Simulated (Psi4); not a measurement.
**BP86/def2-TZVPD (core potential, sweep point 5) run of InH2I (SMILES [H][In]([H])[I])**

What is the vertical ionisation energy of InH2I at BP86/def2-TZVPD (core potential, sweep point 5)? The job is set up through a Python script.

The results are computed with Psi4 1.11.

4 further runs of the same task are left out: 4 set aside as unsound or not needed.

## (1) Starting point

The species is InH2I (4 atoms), meant as a singlet with charge 0. As SMILES, `[H][In]([H])[I]`. The shape comes from GFN2-xTB, which is rough for such elements, and wasn't checked as a minimum.

Bond lengths: In1–I4 2.672 Å, In1–H2 1.709 Å, In1–H3 1.710 Å. Angles: H2–In1–I4 119.9°, H3–In1–I4 119.8°, H2–In1–H3 120.2°.

## (2) The energy at BP86/def2-TZVPD (core potential, sweep point 5)

Contents of job.py:

```python
import psi4

psi4.set_memory(1600000000)
psi4.set_num_threads(1)
psi4.core.set_output_file('run.log', False)

molecule = psi4.geometry("""
In     0.125040     0.207330    -0.001420
H      1.833750     0.177730     0.010550
H     -0.710450     1.699270    -0.020740
I     -1.248340    -2.084330     0.011610
units angstrom
symmetry c1
""")

psi4.set_options({
    'basis': 'def2-TZVPD',
    'puream': True,
    'scf_type': 'pk',
    'dft_radial_points': 75,
    'dft_spherical_points': 302,
})

energy_value = psi4.energy('bp86')
print(f'bp86 energy: {energy_value:.10f} Eh')
```

Run with:

```
python job.py
```

run.log:

```text
=> Loading Basis Set <=

    Name: DEF2-TZVPD
    Role: ORBITAL
    Keyword: BASIS

    !!!  WARNING: ECP capability is in beta. Please check occupations closely.  !!!

         ---------------------------------------------------------
                                   SCF
                              RKS Reference
                        1 Threads,   1525 MiB Core
         ---------------------------------------------------------

  ==> Geometry <==

    Molecular point group: c1
    Full point group: C1

    Geometry (in Angstrom), charge = 0, multiplicity = 1:

       Center              X                  Y                   Z               Mass
    ------------   -----------------  -----------------  -----------------  -----------------
         IN           0.711201563902     1.186708930778    -0.006751418031   114.903878776000
         H            2.419911563902     1.157108930778     0.005218581969     1.007825032230
         H           -0.124288436098     2.678648930778    -0.026071418031     1.007825032230
         I           -0.662178436098    -1.104951069222     0.006278581969   126.904471900000

  Running in c1 symmetry.

  Rotational constants: A =      3.80628  B =      0.03826  C =      0.03788 [cm^-1]
  Rotational constants: A = 114109.47134  B =   1147.02219  C =   1135.60713 [MHz]
  Nuclear repulsion =  124.086351356355280

  Charge       = 0
  Multiplicity = 1
  Electrons    = 48
  Nalpha       = 24
  Nbeta        = 24

  ==> Algorithm <==

  SCF Algorithm Type is PK.
  DIIS enabled.
  MOM disabled.
  Fractional occupation disabled.
  Guess Type is SAD.
  Energy threshold   = 1.00e-06
  Density threshold  = 1.00e-06
  Integral threshold = 1.00e-12

  ==> Primary Basis <==

  Basis Set: DEF2-TZVPD
    Blend: DEF2-TZVPD
    Number of shells: 47
    Number of basis functions: 133
    Number of Cartesian functions: 153
    Spherical Harmonics?: true
    Max angular momentum: 3

  Core potential: DEF2-TZVPD
    Number of shells: 8
    Number of ECP primitives: 47
    Number of ECP core electrons: 56
    Max angular momentum: 3

  ==> DFT Potential <==

   => LibXC <=

    Version 7.1.2

   => Composite Functional: BP86 <=

    BP86 GGA Exchange-Correlation Functional

    Deriv               =              1
    GGA                 =           TRUE
    Meta                =          FALSE

    Exchange Hybrid     =          FALSE
    MP2 Hybrid          =          FALSE

   => Exchange Functionals <=

    1.0000     XC_GGA_X_B88

   => Correlation Functionals <=

    1.0000     XC_GGA_C_P86

   => LibXC Density Thresholds  <==

    XC_GGA_C_P86:  1.00E-15
    XC_GGA_X_B88:  1.00E-15

   => Molecular Quadrature <=

    Radial Scheme          =       TREUTLER
    Pruning Scheme         =           NONE
    Nuclear Scheme         =       TREUTLER

    Blocking Scheme        =         OCTREE
    BS radius alpha        =              1
    Pruning alpha          =              1
    Radial Points          =             75
    Spherical Points       =            302
    Total Points           =          88204
    Total Blocks           =            743
    Max Points             =            256
    Max Functions          =            133
    Weights Tolerance      =       1.00E-15

  ==> Integral Setup <==

  Using in-core PK algorithm.
   Calculation information:
      Number of atoms:                   4
      Number of AO shells:              47
      Number of primitives:             79
      Number of atomic orbitals:       153
      Number of basis functions:       133

      Integral cutoff                 1.00e-12
      Number of threads:                 1

  Performing in-core PK
  Using 79414832 doubles for integral storage.
  We computed 579345 shell quartets total.
  Whereas there are 636756 unique shell quartets.

  ==> DiskJK: Disk-Based J/K Matrices <==

    J tasked:                  Yes
    K tasked:                   No
    wK tasked:                  No
    Memory [MiB]:             1029
    Schwarz Cutoff:          1E-12

  Cached 33.4% of DFT collocation blocks in 0.089 [GiB].

  Minimum eigenvalue in the overlap matrix is 5.5854969373E-04.
  Reciprocal condition number of the overlap matrix is 9.3766073238E-05.
    Using symmetric orthogonalization.

  ==> Pre-Iterations <==

  SCF Guess: Superposition of Atomic Densities via on-the-fly atomic UHF (no occupation information).

   -------------------------
    Irrep   Nso     Nmo
   -------------------------
     A        133     133
   -------------------------
    Total     133     133
   -------------------------

  ==> Iterations <==

                        Total Energy        Delta E     RMS |[F,P]|

   @RKS iter SAD:  -486.50357474809192   -4.86504e+02   0.00000e+00
   @RKS iter   1:  -488.53436379981378   -2.03079e+00   9.71530e-03 ADIIS/DIIS
   @RKS iter   2:  -484.56090485748774    3.97346e+00   1.64526e-02 ADIIS/DIIS
   @RKS iter   3:  -489.03005086730053   -4.46915e+00   4.81077e-03 ADIIS/DIIS
   @RKS iter   4:  -489.29516940002839   -2.65119e-01   2.15520e-03 ADIIS/DIIS
   @RKS iter   5:  -489.32237773931456   -2.72083e-02   9.19762e-04 ADIIS/DIIS
   @RKS iter   6:  -489.32674933153612   -4.37159e-03   2.93113e-04 ADIIS/DIIS
   @RKS iter   7:  -489.32793341343483   -1.18408e-03   8.11294e-05 DIIS
   @RKS iter   8:  -489.32800479641787   -7.13830e-05   1.75507e-05 DIIS
   @RKS iter   9:  -489.32800937683169   -4.58041e-06   3.17614e-06 DIIS
   @RKS iter  10:  -489.32800947612054   -9.92889e-08   1.15704e-06 DIIS
   @RKS iter  11:  -489.32800948468036   -8.55982e-09   1.73538e-07 DIIS
  Energy and wave function converged.

  ==> Post-Iterations <==

   Electrons on quadrature grid:
      Ntotal   =   47.9999984138 ; deviation = -1.586e-06

    Orbital Energies [Eh]
    ---------------------

    Doubly Occupied:

       1A     -6.607319     2A     -4.671326     3A     -4.665502
       4A     -4.663685     5A     -4.511986     6A     -2.958243
       7A     -2.949129     8A     -2.945845     9A     -1.808728
      10A     -1.807146    11A     -1.805692    12A     -1.800839
      13A     -1.800718    14A     -0.723964    15A     -0.717520
      16A     -0.715654    17A     -0.715625    18A     -0.714398
      19A     -0.627242    20A     -0.406191    21A     -0.286466
      22A     -0.283378    23A     -0.248975    24A     -0.235765

    Virtual:

      25A     -0.105976    26A     -0.080398    27A     -0.011610
      28A      0.003308    29A      0.021363    30A      0.023636
      31A      0.028019    32A      0.032630    33A      0.035871
      34A      0.044743    35A      0.055471    36A      0.055668
      37A      0.069709    38A      0.087321    39A      0.094063
      40A      0.098848    41A      0.112651    42A      0.115827
      43A      0.119975    44A      0.125199    45A      0.164564
      46A      0.165258    47A      0.169594    48A      0.202678
      49A      0.204482    50A      0.209064    51A      0.222130
      52A      0.241783    53A      0.244279    54A      0.255216
      55A      0.272716    56A      0.282490    57A      0.295397
      58A      0.304562    59A      0.330580    60A      0.346859
      61A      0.347757    62A      0.362592    63A      0.373381
      64A      0.422980    65A      0.427831    66A      0.443715
      67A      0.451949    68A      0.497086    69A      0.533797
      70A      0.580412    71A      0.624285    72A      0.653440
      73A      0.654063    74A      0.675670    75A      0.681012
      76A      0.698165    77A      0.796400    78A      0.811048
      79A      0.812029    80A      0.813616    81A      0.840505
      82A      0.854312    83A      0.879504    84A      0.945005
      85A      0.948057    86A      0.955328    87A      0.963371
      88A      1.007335    89A      1.062343    90A      1.085536
      91A      1.149173    92A      1.188843    93A      1.209777
      94A      1.438103    95A      1.440926    96A      1.478071
      97A      1.494151    98A      1.502138    99A      1.529331
     100A      1.631505   101A      1.652960   102A      1.686601
     103A      1.784857   104A      2.027778   105A      2.115892
     106A      2.130460   107A      2.139278   108A      2.153615
     109A      2.182251   110A      2.204087   111A      2.278521
     112A      2.302300   113A      2.751084   114A      2.759562
     115A      2.937601   116A      2.941192   117A      2.941741
     118A      2.951200   119A      2.981807   120A      3.023237
     121A      3.057911   122A      3.283178   123A      4.253139
     124A     34.422795   125A     34.429706   126A     34.580968
     127A     37.774494   128A     38.727729   129A     38.960560
     130A     38.968652   131A     42.674570   132A    118.644968
     133A    125.614007

    Final Occupation by Irrep:
              A
    DOCC [    24 ]
    NA   [    24 ]
    NB   [    24 ]

  @RKS Final Energy:  -489.32800948468036

   => Energetics <=

    Nuclear Repulsion Energy =            124.0863513563552800
    One-Electron Energy =               -1101.5929715044790100
    Two-Electron Energy =                 528.0851805259792400
    DFT Exchange-Correlation Energy =     -39.9065698625358678
    Empirical Dispersion Energy =           0.0000000000000000
    VV10 Nonlocal Energy =                  0.0000000000000000
    Total Energy =                       -489.3280094846803649

Computation Completed

Properties will be evaluated at   0.000000,   0.000000,   0.000000 [a0]

Properties computed using the SCF density matrix

 Multipole Moments:

 ------------------------------------------------------------------------------------
     Multipole            Electronic (a.u.)      Nuclear  (a.u.)        Total (a.u.)
 ------------------------------------------------------------------------------------

 L = 1.  Multiply by 2.5417464519 to convert [e a0] to [Debye]
 Dipole X            :         -0.9615178            1.2782014            0.3166836
 Dipole Y            :         -1.6149550            2.1408115            0.5258565
 Dipole Z            :          0.0074257           -0.0107111           -0.0032854
 Magnitude           :                                                    0.6138602

 ------------------------------------------------------------------------------------

	total time  =         14 seconds =       0.23 minutes
```

Standard output:

```text
bp86 energy: -489.3280094847 Eh
```

Wall time 15 s (1 thread of Intel Xeon Platinum 8259CL at 2.50GHz (Skylake/Cascade Lake), shared host); peak memory 0.9 GiB.

[end of part 1 of 2]
